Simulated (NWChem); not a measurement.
System: imidazole (C3H4N2); SMILES n1c[nH]cc1

Program: NWChem. Geometry: optimised at PBE0/def2-SVP. Level PBE0/def2-SVP: energy and gradient; each run changes one setting, and changes count from the defaults (medium grid, exact Coulomb integrals, symmetry on).

```tsv
setting	size of the energy change (μHa)	largest change of a gradient component (μHa/bohr)	time, defaults = 1 (rough)
defaults	< 10	< 30	about 1
tight SCF thresholds and tolerances	< 10	< 30	2
Becke weights	< 10	< 30	about 1
extra-fine grid	< 10	< 30	2
```
